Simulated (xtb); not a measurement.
# A workflow on C2H6BCl (SMILES BCCCl), part 2 of 2

xtb 6.7.1. Earlier steps stand in the parts before.

## (3) The harmonic vibrations at GFN-FF (ALPB acetone) (run 2)

Contents of xcontrol:

```
$hess
   step=0.002
$end
```

Contents of coord:

```
$coord
     -2.395227862963      1.232365994913     -0.474850380596  b
     -0.705415865062     -1.126087797664      0.087777778489  c
      2.013975617320     -0.416174384426      0.499038874991  c
      3.266580579028      0.998663565081     -2.232238984714  cl
     -1.962291607811      2.379751006002     -2.307865824222  h
     -3.040134697514      2.478413606969      1.228340878268  h
     -0.891175943112     -2.386535122790     -1.539087442201  h
     -1.500896077223     -2.118987698065      1.718875985698  h
      2.197675893895      0.923773718762      2.059291249788  h
      3.174097382489     -2.061747893750      0.966027994909  h
$end
```

Started as:

```bash
$ xtb coord --alpb acetone --json --chrg 0 --uhf 0 --input xcontrol --hess --gff > out.txt
```

Standard output:

```text
* xtb version 6.7.1
   ID    Z sym.   atoms
    1    5 b      1
    2    6 c      2, 3
    3   17 cl     4
    4    1 h      5-10

           -------------------------------------------------
          |                Calculation Setup                |
           -------------------------------------------------

          program call               : xtb coord --alpb acetone --json --chrg 0 --uhf 0 --input xcontrol --hess --gff
          coordinate file            : coord
          omp threads                :                     1

          ==================== Thresholds ====================
          CN  :   150.00000
          rep :   500.00000
          disp:  2500.00000
          HB1 :   250.00000
          HB2 :   450.00000

          Pauling EN used:
          Z : 1  EN :  2.20
          Z : 5  EN :  2.04
          Z : 6  EN :  2.55
          Z :17  EN :  3.16
          electric field strengths (au): 0.000

           -------------------------------------------------
          |           Force Field Initialization            |
           -------------------------------------------------

          distances ...
          ----------------------------------------
          generating topology and atomic info file ...
          pair mat ...
          computing topology distances matrix with Floyd-Warshall algo ...
          making topology EEQ charges ...
          #fragments for EEQ constrain: 1
          ----------------------------------------
          generating topology and atomic info file ...
          pair mat ...
          computing topology distances matrix with Floyd-Warshall algo ...
          making topology EEQ charges ...
          #fragments for EEQ constrain: 1
          rings ...
          # BATM   42
          # H in HB   2

  atom   neighbors  erfCN metchar sp-hybrid imet pi  qest     coordinates
    1  b       3    2.76   0.03         2    0    0  -0.060   -2.395228    1.232366   -0.474850
    2  c       4    3.51   0.00         3    0    0  -0.032   -0.705416   -1.126088    0.087778
    3  c       4    3.49   0.00         3    0    0  -0.004    2.013976   -0.416174    0.499039
    4  cl      1    1.02   0.00         0    0    0  -0.165    3.266581    0.998664   -2.232239
    5  h       1    0.96   0.01         0    0    0   0.046   -1.962292    2.379751   -2.307866
    6  h       1    0.96   0.01         0    0    0   0.046   -3.040135    2.478414    1.228341
    7  h       1    0.97   0.00         0    0    0   0.041   -0.891176   -2.386535   -1.539087
    8  h       1    0.97   0.00         0    0    0   0.041   -1.500896   -2.118988    1.718876
    9  h       1    0.97   0.00         0    0    0   0.043    2.197676    0.923774    2.059291
   10  h       1    0.97   0.00         0    0    0   0.043    3.174097   -2.061748    0.966028

          #atoms :   10
          #bonds :   9
          #angl  :   15
          #tors  :   15
          #nmol  :   1
          #optfrag :   1
           -------------------------------------------------
          |                   G F N - F F                   |
          |          A general generic force-field          |
          |                  Version 1.0.3                  |
           -------------------------------------------------
      * Solvation model:               ALPB
        Solvent                        acetone
        Parameter file                 internal GFN-FF/ALPB
        Dielectric constant                2.0700E+01
        Reference state                gsolv [1 M gas/solution]
        Free energy shift                  6.0874E-03 Eh       3.8199E+00 kcal/mol
        Temperature                        2.9815E+02 K
        Density                            7.9000E-01 kg/L
        Solvent mass                       5.8080E+01 g/mol
        Interaction kernel             P16
        Born radius scaling (c1)           2.0623E+00
        Born radii integrator          GBOBC
        Born offset                        0.0000E+00 a0       0.0000E+00 AA
        H-bond correction              true
        Ion screening                  false
        Surface tension                    1.0000E-05 Eh       1.5569E+01 dyn/cm
        Grid points                               230 per atom
          Number of HB bonds (bound hydrogen)     0
          Number of HB bonds (unbound hydrogen)   0
          Number of XB bonds                      0

 E+G (total)                   0 d,  0 h,  0 min,  0.000 sec
 distance/D3 list               ...        0 min,  0.000 sec (  0.454%)
 non bonded repulsion           ...        0 min,  0.000 sec (  6.741%)
 dCN                            ...        0 min,  0.000 sec (  1.717%)
 EEQ energy and q               ...        0 min,  0.000 sec (  4.495%)
 D3                             ...        0 min,  0.000 sec (  8.179%)
 EEQ gradient                   ...        0 min,  0.000 sec (  8.634%)
 bonds                          ...        0 min,  0.000 sec (  4.129%)
 bend and torsion               ...        0 min,  0.000 sec (  7.457%)
 bonded ATM                     ...        0 min,  0.000 sec (  3.035%)
 HB/XB (incl list setup)        ...        0 min,  0.000 sec (  4.121%)
 GBSA                           ...        0 min,  0.000 sec ( 55.098%)

         :::::::::::::::::::::::::::::::::::::::::::::::::::::
         ::                     SUMMARY                     ::
         :::::::::::::::::::::::::::::::::::::::::::::::::::::
         :: total energy              -1.179744778568 Eh    ::
         :: total w/o Gsolv           -1.172773414162 Eh    ::
         :: total w/o Gsasa/hb        -1.173465186403 Eh    ::
         :: gradient norm              0.000336670012 Eh/a0 ::
         ::.................................................::
         :: bond energy               -1.213469160495 Eh    ::
         :: angle energy               0.000651064191 Eh    ::
         :: torsion energy             0.000477577523 Eh    ::
         :: repulsion energy           0.053713090691 Eh    ::
         :: electrostat energy        -0.009005972133 Eh    ::
         :: dispersion energy         -0.004317003984 Eh    ::
         :: HB energy                  0.000000000000 Eh    ::
         :: XB energy                  0.000000000000 Eh    ::
         :: bonded atm energy         -0.000823009954 Eh    ::
         :: external energy            0.000000000000 Eh    ::
         :: -> Gsolv                  -0.006971364406 Eh    ::
         ::    -> Gborn               -0.000691772241 Eh    ::
         ::    -> Gsasa               -0.011978091080 Eh    ::
         ::    -> Ghb                 -0.000388923740 Eh    ::
         ::    -> Gshift               0.006087422655 Eh    ::
         :: add. restraining           0.000000000000 Eh    ::
         :: total charge               0.000000000000 e     ::
         :::::::::::::::::::::::::::::::::::::::::::::::::::::

           -------------------------------------------------
          |                Numerical Hessian                |
           -------------------------------------------------
step length          :   0.00200
SCC accuracy         :   0.30000
Hessian scale factor :   1.00000
frozen atoms in %    :   0.00000    0
RMS gradient         :   0.00034
estimated CPU  time      0.00 min

writing file <hessian>.

 projected vibrational frequencies (cm⁻¹)
eigval :       -0.00    -0.00    -0.00     0.00     0.00     0.00
eigval :      -13.42    92.41   195.35   327.26   378.52   530.20
eigval :      623.88   693.35   709.67   855.22   891.21   959.56
eigval :     1053.65  1090.04  1236.59  1358.39  1399.42  1427.51
eigval :     2388.65  2451.82  2964.05  2971.65  3003.69  3010.13
           -------------------------------------------------
          |                Property Printout                |
           -------------------------------------------------

molecular dipole:
                 x           y           z       tot (Debye)
 q only:       -0.620      -0.236       0.547       2.185
Molecule has no symmetry elements
It seems to be the C1 point group
           -------------------------------------------------
          |               Frequency Printout                |
           -------------------------------------------------
 projected vibrational frequencies (cm⁻¹)
eigval :       -0.00    -0.00    -0.00     0.00     0.00     0.00
eigval :      -13.42    92.41   195.35   327.26   378.52   530.20
eigval :      623.88   693.35   709.67   855.22   891.21   959.56
eigval :     1053.65  1090.04  1236.59  1358.39  1399.42  1427.51
eigval :     2388.65  2451.82  2964.05  2971.65  3003.69  3010.13
 reduced masses (amu)
   1: 17.68   2: 31.02   3: 10.29   4: 20.07   5: 23.33   6:  9.81   7:  1.52   8: 13.29
   9:  8.35  10: 11.80  11:  8.05  12:  6.65  13: 11.23  14:  4.36  15:  6.50  16:  3.65
  17:  7.30  18:  2.65  19:  3.00  20:  6.55  21:  1.59  22:  2.21  23:  2.54  24:  4.37
  25:  1.54  26:  2.17  27:  1.64  28:  1.61  29:  2.12  30:  2.12
 IR intensities (km·mol⁻¹)
   1:  0.52   2:  1.35   3:  0.47   4:  0.07   5:  0.35   6:  0.37   7:  0.66   8:  0.64
   9:  0.77  10:  1.00  11:  4.44  12:  0.60  13:  0.51  14:  0.23  15:  0.41  16:  1.19
  17:  0.32  18:  2.06  19:  0.07  20:  0.62  21:  0.72  22:  1.45  23:  0.15  24:  1.31
  25:  2.57  26:  0.59  27:  0.31  28:  0.20  29:  0.57  30:  0.33
 Raman intensities (Ä⁴*amu⁻¹)
   1:  0.00   2:  0.00   3:  0.00   4:  0.00   5:  0.00   6:  0.00   7:  0.00   8:  0.00
   9:  0.00  10:  0.00  11:  0.00  12:  0.00  13:  0.00  14:  0.00  15:  0.00  16:  0.00
  17:  0.00  18:  0.00  19:  0.00  20:  0.00  21:  0.00  22:  0.00  23:  0.00  24:  0.00
  25:  0.00  26:  0.00  27:  0.00  28:  0.00  29:  0.00  30:  0.00
 output can be read by thermo (or use thermo option).
 writing <g98.out> molden fake output.
 recommended (thermochemical) frequency scaling factor: 1.0
           -------------------------------------------------
          |             Thermodynamic Functions             |
           -------------------------------------------------

c1  symmetry found (for desy threshold:  0.10E+00) used in thermo
 inverting freq            1   13.818641638097844

          ...................................................
          :                      SETUP                      :
          :.................................................:
          :  # frequencies                          24      :
          :  # imaginary freq.                       0      :
          :  linear?                             false      :
          :  only rotor calc.                    false      :
          :  symmetry                               c1      :
          :  rotational number                       1      :
          :  scaling factor                  1.0300000      :
          :  rotor cutoff                   50.0000000 cm⁻¹ :
          :  imag. cutoff                  -20.0000000 cm⁻¹ :
          :.................................................:

    mode    ω/cm⁻¹     T·S(HO)/kcal·mol⁻¹    T·S(FR)/kcal·mol⁻¹   T·S(vib)
   ------------------------------------------------------------------------
       1     13.82    -2.19691 (  0.58%)    -1.43429 ( 99.42%)    -1.43872
       2     95.18    -1.05861 ( 92.92%)    -0.86536 (  7.08%)    -1.04494
       3    201.21    -0.63268 ( 99.62%)    -0.64386 (  0.38%)    -0.63272
   ------------------------------------------------------------------------

   temp. (K)  partition function   enthalpy   heat capacity  entropy
                                   cal/mol     cal/K/mol   cal/K/mol   J/K/mol
 298.15  VIB   126.                 2307.501     13.870     14.754
         ROT  0.724E+05              888.752      2.981     25.218
         INT  0.908E+07             3196.253     16.851     39.972
         TR   0.645E+27             1481.254      4.968     38.895
         TOT                        4677.5071    21.8194    78.8674   329.9811

       T/K    H(0)-H(T)+PV         H(T)/Eh          T*S/Eh         G(T)/Eh
   ------------------------------------------------------------------------
    298.15    0.745408E-02    0.793175E-01    0.374724E-01    0.418451E-01
   ------------------------------------------------------------------------

         :::::::::::::::::::::::::::::::::::::::::::::::::::::
         ::                  THERMODYNAMIC                  ::
         :::::::::::::::::::::::::::::::::::::::::::::::::::::
         :: total free energy          -1.137899721848 Eh   ::
         ::.................................................::
         :: total energy               -1.179744778635 Eh   ::
         :: zero point energy           0.071863412462 Eh   ::
         :: G(RRHO) w/o ZPVE           -0.030018355675 Eh   ::
         :: G(RRHO) contrib.            0.041845056787 Eh   ::
         :::::::::::::::::::::::::::::::::::::::::::::::::::::
imag cut-off (cm-1) :    5.00
 found            1  significant imaginary frequency
 writing imag mode distorted coords to xtbhess.coord
 for further optimization.

           -------------------------------------------------
          | TOTAL ENERGY               -1.179744778635 Eh   |
          | TOTAL ENTHALPY             -1.100427284090 Eh   |
          | TOTAL FREE ENERGY          -1.137899721848 Eh   |
          | GRADIENT NORM               0.000336670586 Eh/α |
           -------------------------------------------------
########################################################################
[WARNING] Runtime exception occurred
-1- gfnff_setup: Could not read topology file.
########################################################################

------------------------------------------------------------------------
------------------------------------------------------------------------
 total:
 * wall-time:     0 d,  0 h,  0 min,  0.008 sec
 *  cpu-time:     0 d,  0 h,  0 min,  0.008 sec
 * ratio c/w:     0.996 speedup
 SCF:
 * wall-time:     0 d,  0 h,  0 min,  0.000 sec
 *  cpu-time:     0 d,  0 h,  0 min,  0.000 sec
 * ratio c/w:     0.999 speedup
 analytical hessian:
 * wall-time:     0 d,  0 h,  0 min,  0.005 sec
 *  cpu-time:     0 d,  0 h,  0 min,  0.005 sec
 * ratio c/w:     1.000 speedup
```

Standard error:

```text
normal termination of xtb
```

It also wrote vibspectrum:

```text
$vibrational spectrum
#  mode     symmetry     wave number   IR intensity    selection rules
#                         cm**(-1)      (km*mol⁻¹)        IR
     1                      -0.00         0.00000          -
     2                      -0.00         0.00000          -
     3                      -0.00         0.00000          -
     4                       0.00         0.00000          -
     5                       0.00         0.00000          -
     6                       0.00         0.00000          -
     7        a            -13.42         0.66488         YES
     8        a             92.41         0.63589         YES
     9        a            195.35         0.77111         YES
    10        a            327.26         1.00345         YES
    11        a            378.52         4.44483         YES
    12        a            530.20         0.59942         YES
    13        a            623.88         0.50986         YES
    14        a            693.35         0.22942         YES
    15        a            709.67         0.41105         YES
    16        a            855.22         1.18777         YES
    17        a            891.21         0.31788         YES
    18        a            959.56         2.05579         YES
    19        a           1053.65         0.06751         YES
    20        a           1090.04         0.62381         YES
    21        a           1236.59         0.72140         YES
    22        a           1358.39         1.45316         YES
    23        a           1399.42         0.14920         YES
    24        a           1427.51         1.31054         YES
    25        a           2388.65         2.57188         YES
    26        a           2451.82         0.59119         YES
    27        a           2964.05         0.30653         YES
    28        a           2971.65         0.19530         YES
    29        a           3003.69         0.56523         YES
    30        a           3010.13         0.33355         YES
$end
```

Run time: 0.03 s. Hardware: 1 thread of Intel Xeon 6975P-C (Granite Rapids), shared host.

## (4) Results

What follows sums up all 2 parts.

| quantity | value |
| --- | --- |
| run 1, GFN-FF: steric energy (arbitrary zero) | -1.17974 Eh |
| run 1, GFN-FF: dipole moment (from atomic charges) | 2.19 D |
| run 1, GFN-FF: dispersion energy | -11.33 kJ/mol |
| run 1, GFN-FF: solvent term in the energy | -18.3 kJ/mol |
| run 2, GFN-FF: lowest harmonic wavenumber | 13i cm⁻¹ (imaginary) |
| run 2, GFN-FF: highest harmonic wavenumber | 3010 cm⁻¹ |

What this shows: The optimisation (run 1, GFN-FF) took 40 steps and changed the energy by -0.296 eV. 1 mode is imaginary (lowest 13i cm⁻¹); so small a value may be numerical noise or a very soft motion.
